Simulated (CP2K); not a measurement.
# HF/3-21G run of SnTe (SMILES [Sn][Te])

Aim: the vertical electron affinity of SnTe at HF/3-21G, from 2 runs. 

The calculation is run with CP2K 2026.2.

6 further runs of the same task are left out: 4 that didn't finish, 2 set aside as unsound or not needed.

**1. The structure to begin with**

SnTe has 2 atoms, charge 0, and is taken as a singlet. SMILES: `[Sn][Te]`. The shape is that of a PBE0-D4/def2-TZVP optimisation.

Bond lengths: Sn1–Te2 2.518 Å.

**2. A single-point energy at HF/3-21G**

Input file molecule.xyz:

```xyz
2

Sn     0.000000     0.000000     0.009440
Te     0.000000     0.000000     2.527330
```

Input file gas.inp:

```
&GLOBAL
    PROJECT_NAME gas
    RUN_TYPE ENERGY
    PRINT_LEVEL MEDIUM
&END GLOBAL

&FORCE_EVAL
    METHOD Quickstep
    &DFT
        BASIS_SET_FILE_NAME ./3_21g.basis
        POTENTIAL_FILE_NAME POTENTIAL
        CHARGE 0
        MULTIPLICITY 1
        &QS
            METHOD GAPW
            EPS_DEFAULT 1.0E-10
        &END QS
        ! plane-wave cutoff in Ry
        &MGRID
            CUTOFF 280
            REL_CUTOFF 50
            NGRIDS 4
        &END MGRID
        &POISSON
            PERIODIC NONE
            POISSON_SOLVER WAVELET
        &END POISSON
        &SCF
            SCF_GUESS ATOMIC
            EPS_SCF 1.0E-07
            MAX_SCF 80
            ADDED_MOS 5
            &DIAGONALIZATION
                ALGORITHM STANDARD
            &END DIAGONALIZATION
            &MIXING
                METHOD DIRECT_P_MIXING
                ALPHA 0.4
            &END MIXING
        &END SCF
        &XC
            &XC_FUNCTIONAL NONE
            &END XC_FUNCTIONAL
            ! exact exchange
            &HF
                FRACTION 1
                &SCREENING
                    EPS_SCHWARZ 1.0E-10
                    SCREEN_ON_INITIAL_P F
                &END SCREENING
                &INTERACTION_POTENTIAL
                    POTENTIAL_TYPE COULOMB
                &END INTERACTION_POTENTIAL
                &MEMORY
                    MAX_MEMORY 1050
                &END MEMORY
            &END HF
        &END XC
        ! extra output
        &PRINT
            &MOMENTS
                PERIODIC F
                REFERENCE COM
                MAX_MOMENT 1
            &END MOMENTS
            &MO ON
                ENERGIES T
                OCCUPATION_NUMBERS T
                NDIGITS 6
                &EACH
                    QS_SCF 0
                &END EACH
                ADD_LAST NUMERIC
            &END MO
            &LOWDIN ON
            &END LOWDIN
            &HIRSHFELD OFF
            &END HIRSHFELD
            &MO_MOLDEN ON
                NDIGITS 8
            &END MO_MOLDEN
        &END PRINT
    &END DFT
    ! structure
    &SUBSYS
        &CELL
            ABC [angstrom] 12.5 12.5 12.5
            PERIODIC NONE
        &END CELL
        &TOPOLOGY
            COORD_FILE_NAME molecule.xyz
            COORD_FILE_FORMAT XYZ
            &CENTER_COORDINATES
            &END CENTER_COORDINATES
        &END TOPOLOGY
        &KIND Sn
            BASIS_SET 3-21G
            POTENTIAL ALL
            LEBEDEV_GRID 194
            RADIAL_GRID 100
            &POTENTIAL
                10 20 20
                0.50000000 0
            &END POTENTIAL
        &END KIND
        &KIND Te
            BASIS_SET 3-21G
            POTENTIAL ALL
            LEBEDEV_GRID 194
            RADIAL_GRID 100
            &POTENTIAL
                10 22 20
                0.50000000 0
            &END POTENTIAL
        &END KIND
    &END SUBSYS
&END FORCE_EVAL
```

Launch:

```sh
$ OMP_NUM_THREADS=1 cp2k.psmp -i gas.inp > gas.out 2>&1
```

What it wrote:

```text
CP2K| version string:                                       CP2K version 2026.2
[...]
 GLOBAL| Method name                                                        CP2K
[...]
 GLOBAL| Run type                                                         ENERGY
[...]
 DFT| Spin restricted Kohn-Sham (RKS) calculation                            RKS
 DFT| Multiplicity                                                             1
[...]
 DFT| Charge                                                                   0
[...]
 QS| Method:                                                                GAPW
[...]
 QS| Density cutoff [a.u.]:                                                140.0
[...]
 QS| Relative density cutoff [a.u.]:                                        25.0
[...]
                             - Atoms:                                          2
[...]
                             - Spherical basis functions:                     62
[...]
 Number of electrons:                                                        102
[...]
     1 P_Mix/Diag. 0.40E+00    4.8     0.39674908    -12579.1260949958 -1.26E+04
[...]
    15 DIIS/Diag.  0.43E-07    0.7     0.00000006    -12579.0252150821 -7.28E-12
  *** SCF run converged in    15 steps ***
[...]
  Overlap energy of the core charge distribution:               0.00000000933481
  Self energy of the core charge distribution:              -2936.04259278252403
  Core Hamiltonian energy:                                 -10901.26240973506719
  Hartree energy:                                             381.40377077079148
  Exchange-correlation energy:                                  0.00000000000000
  Hartree-Fock Exchange energy:                              -327.41241516175148
[...]
                     Mulliken Population Analysis
 #  Atom  Element  Kind  Atomic population                           Net charge
       1     Sn       1         49.565385                              0.434615
       2     Te       2         52.434615                             -0.434615
 # Total charge                            102.000000                 -0.000000
[...]
  Dipole moment [Debye]
    X= -0.5945104E-09 Y= -0.5942839E-09 Z= -0.3531411E+01  Total=      3.5314111
 ENERGY| Total FORCE_EVAL ( QS ) energy [hartree]         -12579.025215082147042
[...]
```

Run time: 16 s. Hardware: 1 thread of Arm Neoverse V2, shared host; peak memory 0.74 GiB.

**3. The doublet anion**

Input file run.inp:

```
&global
   project run
   run_type ENERGY
   print_level MEDIUM
&end global
&force_eval
   method Quickstep
   &dft
      basis_set_file_name ./3_21g.basis
      potential_file_name POTENTIAL
      charge -1
      multiplicity 2
      uks T
      &qs
         method GAPW
         eps_default 1.0E-10
      &end qs
      ! real-space grids
      &mgrid
         cutoff 280
         rel_cutoff 50
         ngrids 4
      &end mgrid
      &poisson
         periodic NONE
         poisson_solver WAVELET
      &end poisson
      &scf
         scf_guess ATOMIC
         eps_scf 1.0E-07
         max_scf 80
         added_mos 3
         &diagonalization
            algorithm STANDARD
         &end diagonalization
         &mixing
            method DIRECT_P_MIXING
            alpha 0.4
         &end mixing
      &end scf
      ! functional
      &xc
         &xc_functional NONE
         &end xc_functional
         &hf
            fraction 1
            &screening
               eps_schwarz 1.0E-10
            &end screening
            &memory
               max_memory 1050
            &end memory
         &end hf
      &end xc
      ! extra output
      &print
         &moments
            periodic F
            reference COM
            max_moment 1
         &end moments
         &mo ON
            energies T
            occupation_numbers T
            ndigits 6
            &each
               qs_scf 0
            &end each
            add_last NUMERIC
         &end mo
         &lowdin ON
         &end lowdin
         &hirshfeld OFF
         &end hirshfeld
      &end print
   &end dft
   ! structure
   &subsys
      ! box in angstrom
      &cell
         abc 12.5 12.5 12.5
         periodic NONE
      &end cell
      &coord
         Sn     6.250000     6.250000     4.991055
         Te     6.250000     6.250000     7.508945
      &end coord
      &kind Sn
         basis_set 3-21G
         potential ALL
         lebedev_grid 194
         radial_grid 100
         &potential
            10 20 20
            0.50000000 0
         &end potential
      &end kind
      &kind Te
         basis_set 3-21G
         potential ALL
         lebedev_grid 194
         radial_grid 100
         &potential
            10 22 20
            0.50000000 0
         &end potential
      &end kind
   &end subsys
&end force_eval
```

Launch:

```sh
$ OMP_NUM_THREADS=1 cp2k.psmp -i run.inp > run.out 2>&1
```

What it wrote:

```text
CP2K| version string:                                       CP2K version 2026.2
[...]
 GLOBAL| Method name                                                        CP2K
[...]
 GLOBAL| Run type                                                         ENERGY
[...]
 DFT| Spin unrestricted (spin-polarized) Kohn-Sham calculation               UKS
 DFT| Multiplicity                                                             2
[...]
 DFT| Charge                                                                  -1
[...]
 QS| Method:                                                                GAPW
[...]
 QS| Density cutoff [a.u.]:                                                140.0
[...]
 QS| Relative density cutoff [a.u.]:                                        25.0
[...]
                             - Atoms:                                          2
[...]
                             - Spherical basis functions:                     62
[...]
 Number of electrons:                                                         52
[...]
     1 P_Mix/Diag. 0.40E+00    4.9     0.45717363    -12655.2801252344 -1.27E+04
[...]
    26 DIIS/Diag.  0.39E-07    0.9     0.00000006    -12579.0500220515 -7.28E-12
  *** SCF run converged in    26 steps ***
[...]
  Overlap energy of the core charge distribution:               0.00000000933481
  Self energy of the core charge distribution:              -2936.04259278252403
  Core Hamiltonian energy:                                 -10901.08823875600137
  Hartree energy:                                             381.44322056165424
  Exchange-correlation energy:                                  0.00000000000000
  Hartree-Fock Exchange energy:                              -327.65856871537301
[...]
  Ideal and single determinant S**2 :                    0.750000       0.778327
[...]
                     Mulliken Population Analysis
 #  Atom  Element  Kind  Atomic population (alpha,beta) Net charge  Spin moment
       1     Sn       1        25.633153    24.551376    -0.184528     1.081777
       2     Te       2        26.366847    26.448624    -0.815472    -0.081777
 # Total charge and spin       52.000000    51.000000    -1.000000     1.000000
[...]
  Dipole moment [Debye]
    X= -0.2085373E-08 Y= -0.2085527E-08 Z= -0.1396823E+01  Total=      1.3968228
 ENERGY| Total FORCE_EVAL ( QS ) energy [hartree]         -12579.050022051455016
[...]
```

It took 30 s on 1 thread of Arm Neoverse V2, shared host; peak memory 0.78 GiB.

**4. Results**

At HF/3-21G:

| quantity | value |
| --- | --- |
| singlet SnTe: total energy | -12579.02522 Eh |
| singlet SnTe: dipole moment | 3.53 D |
| singlet SnTe: HOMO energy | -8.56 eV |
| singlet SnTe: LUMO energy | -0.30 eV |
| singlet SnTe: HOMO–LUMO gap | 8.26 eV |
| doublet anion: total energy | -12579.05002 Eh |
| doublet anion: HOMO energy (highest over α and β) | -0.96 eV |
| doublet anion: LUMO energy (lowest over α and β) | 4.70 eV |
| doublet anion: ⟨S²⟩ | 0.778 |
| vertical electron affinity (to the doublet anion) | 0.675 eV |

At fixed nuclei the extra electron is bound by 0.68 eV (15.6 kcal/mol). The basis has no diffuse functions, so the error can be as large as this value. Relativity is left out (singlet SnTe) although the molecule holds a heavy atom. Relativity is left out (doublet anion) although the molecule holds a heavy atom.
